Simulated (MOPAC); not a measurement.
# CH6SeSiTe (SMILES C[Se][SiH2][TeH]): PM6

Aim: the electrostatic solvation energy at fixed shape (COSMO, water) of CH6SeSiTe at PM6, from 2 runs. 

The calculation is run with MOPAC 23.2.5.

7 further runs of the same task are left out: 1 that didn't finish, 6 set aside as unsound or not needed.

### Step 1. Starting point

CH6SeSiTe has 10 atoms, charge 0, and is taken as a singlet. As SMILES, `C[Se][SiH2][TeH]`. The shape comes from a force field and isn't a relaxed structure. This is one conformer, not always the lowest.

Bond lengths: C1–Se2 1.925 Å, Se2–Si3 2.305 Å, Si3–Te4 2.536 Å, C1–H5 1.087 Å, C1–H6 1.177 Å, C1–H7 1.133 Å, Si3–H8 1.436 Å, Si3–H9 1.423 Å, Te4–H10 1.793 Å. Some angles: C1–Se2–Si3 92.3°, Se2–Si3–Te4 107.2°, Se2–C1–H5 114.0°, Se2–C1–H6 108.7°, Se2–C1–H7 110.3°, Se2–Si3–H8 107.3°, Se2–Si3–H9 108.5°, Te4–Si3–H8 109.1°, Te4–Si3–H9 112.6°, Si3–Te4–H10 86.3°.

### Step 2. Energy and forces at PM6

Contents of calc.mop:

```
PM6 1SCF BONDS GRADIENTS DISP AUX(PRECISION=6) THREADS=1
CH6SeSiTe, PM6

C      0.919100 1     1.623500 1    -0.032300 1
Se     0.539800 1     0.691600 1     1.608700 1
Si    -0.823500 1    -0.827300 1     0.537200 1
Te     0.658900 1    -2.233800 1    -0.964800 1
H      1.382000 1     1.003100 1    -0.795500 1
H     -0.089600 1     2.045000 1    -0.469200 1
H      1.548200 1     2.542800 1     0.175100 1
H     -1.403000 1    -1.668000 1     1.547100 1
H     -1.815100 1    -0.109300 1    -0.188600 1
H     -0.833700 1    -3.118800 1    -1.414700 1
```

Run with:

```sh
$ mopac calc.mop
```

calc.out:

```text
MOPAC v23.2.5
PM6 CALCULATION RESULTS
[...]
           Empirical Formula: C H6 Se Si Te  =    10 atoms
      MOLECULAR POINT GROUP   :   C1
[...]
     SCF FIELD WAS ACHIEVED
[...]
                              SUM =        -43.72562 KCAL/MOL = FINAL HEAT OF FORMATION
          TOTAL ENERGY            =       -722.97167 EV
          ELECTRONIC ENERGY       =      -1959.09732 EV
          CORE-CORE REPULSION     =       1236.12565 EV
          COSMO AREA              =        156.66 SQUARE ANGSTROMS
          COSMO VOLUME            =        160.03 CUBIC ANGSTROMS
          GRADIENT NORM           =        154.18810          =       48.75856 PER ATOM
          IONIZATION POTENTIAL    =          8.417217 EV
          HOMO LUMO ENERGIES (EV) =         -8.417 -1.411
          NO. OF FILLED LEVELS    =         13
          MOLECULAR WEIGHT        =        252.7039         POINT GROUP:  C1
[...]
                             CARTESIAN COORDINATES
   1    C        0.919100000     1.623500000    -0.032300000
   2   Se        0.539800000     0.691600000     1.608700000
   3   Si       -0.823500000    -0.827300000     0.537200000
   4   Te        0.658900000    -2.233800000    -0.964800000
   5    H        1.382000000     1.003100000    -0.795500000
   6    H       -0.089600000     2.045000000    -0.469200000
   7    H        1.548200000     2.542800000     0.175100000
   8    H       -1.403000000    -1.668000000     1.547100000
   9    H       -1.815100000    -0.109300000    -0.188600000
  10    H       -0.833700000    -3.118800000    -1.414700000
           Empirical Formula: C H6 Se Si Te  =    10 atoms
[...]
              NET ATOMIC CHARGES AND DIPOLE CONTRIBUTIONS
  ATOM NO.   TYPE          CHARGE      No. of ELECS.   s-Pop       p-Pop       d-Pop
    1          C          -0.570431        4.5704     1.10070     3.46973
    2         Se          -0.059954        6.0600     1.99057     4.06938
    3         Si           0.326483        3.6735     1.18927     1.90595     0.57830
    4         Te          -0.359981        6.3600     1.89357     4.46641
    5          H           0.185513        0.8145     0.81449
    6          H           0.185088        0.8149     0.81491
    7          H           0.193458        0.8065     0.80654
    8          H          -0.002775        1.0028     1.00277
    9          H          -0.010808        1.0108     1.01081
   10          H           0.113408        0.8866     0.88659
 DIPOLE           X         Y         Z       TOTAL
 POINT-CHG.    -2.855     1.321     0.391     3.170
 HYBRID        -0.234    -0.148    -0.568     0.632
 SUM           -3.089     1.173    -0.176     3.309
[...]
 * JOB ENDED NORMALLY *
[...]
```

Run time: 0.04 s. Hardware: 1 thread of Arm Neoverse N1, shared host.

### Step 3. Energy and gradient at PM6 (COSMO water)

Contents of mol.xyz:

```xyz
10

C      0.919100     1.623500    -0.032300
Se     0.539800     0.691600     1.608700
Si    -0.823500    -0.827300     0.537200
Te     0.658900    -2.233800    -0.964800
H      1.382000     1.003100    -0.795500
H     -0.089600     2.045000    -0.469200
H      1.548200     2.542800     0.175100
H     -1.403000    -1.668000     1.547100
H     -1.815100    -0.109300    -0.188600
H     -0.833700    -3.118800    -1.414700
```

Contents of mopac_ase.py:

```python
from ase.calculators.mopac import MOPAC
from ase.io import read

molecule = read("mol.xyz")
pm = MOPAC(label="job", method="PM6", task="1SCF GRADIENTS PL EPS=78.4 PRECISE AUX(PRECISION=6) THREADS=1")
molecule.calc = pm
energy = molecule.get_potential_energy()
print("E =", round(energy, 6), "eV")
print("forces (eV/A):")
for sym, f in zip(molecule.get_chemical_symbols(), molecule.get_forces()):
    print(f"{sym:2s} {f[0]:10.5f} {f[1]:10.5f} {f[2]:10.5f}")
```

Run with:

```sh
$ export ASE_MOPAC_COMMAND="mopac PREFIX.mop > /dev/null 2>&1"
$ python mopac_ase.py
```

Standard output:

```text
E = -2.299092 eV
forces (eV/A):
C    -1.36753    1.43039   -0.61916
Se    0.14479    0.18609    1.04868
Si    3.37969   -1.29429   -1.36827
Te   -3.46788    0.65531    1.19973
H     0.24083    0.25150   -0.17919
H     1.56410   -0.41085    0.34889
H    -0.37890   -0.78324   -0.22197
H    -0.60771   -0.50058    0.54825
H    -0.91193    0.31846   -0.60439
H     1.40454    0.14721   -0.15256
```

The calculator wrote job.mop:

```
PM6 1SCF GRADIENTS PL EPS=78.4 PRECISE AUX(PRECISION=6) THREADS=1 DISP RELSCF=0.0001 
Title: ASE calculation

 C  0.9191 1 1.6235 1 -0.0323 1
 Se 0.5398 1 0.6916 1 1.6087 1
 Si -0.8235 1 -0.8273 1 0.5372 1
 Te 0.6589 1 -2.2338 1 -0.9648 1
 H  1.382 1 1.0031 1 -0.7955 1
 H  -0.0896 1 2.045 1 -0.4692 1
 H  1.5482 1 2.5428 1 0.1751 1
 H  -1.403 1 -1.668 1 1.5471 1
 H  -1.8151 1 -0.1093 1 -0.1886 1
 H  -0.8337 1 -3.1188 1 -1.4147 1
```

Run time: 0.93 s. Hardware: 1 thread of Arm Neoverse N1, shared host.

### Step 4. Summary of results

Level: PM6.

| quantity | value |
| --- | --- |
| gas phase: total energy | -26.56872 Eh |
| gas phase: dipole moment | 3.31 D |
| gas phase: HOMO energy | -8.42 eV |
| gas phase: LUMO energy | -1.41 eV |
| gas phase: HOMO–LUMO gap | 7.01 eV |
| gas phase: heat of formation at this unrelaxed shape | -43.7 kcal/mol |
| gas phase: largest force on an atom | 4.043 eV/Å |
| COSMO, water: total energy | -26.58353 Eh |
| COSMO, water: dipole moment | 4.72 D |
| COSMO, water: HOMO energy | -8.71 eV |
| COSMO, water: LUMO energy | -1.34 eV |
| COSMO, water: HOMO–LUMO gap | 7.36 eV |
| COSMO, water: heat of formation at this unrelaxed shape | -53.0 kcal/mol |
| COSMO, water: largest force on an atom | 3.869 eV/Å |
| energy change from gas to solvent at fixed shape | -0.403 eV |

In words: The solvent model (COSMO, water) lowers the energy by 0.40 eV (−38.9 kJ/mol) at the same shape. It holds the electrostatic part alone, without cavity or dispersion terms. The largest force (COSMO, water) is 3.87 eV/Å: the shape isn't a stationary point for this species at this level. The largest force (gas phase) is 4.04 eV/Å: the shape isn't a stationary point for this species at this level.
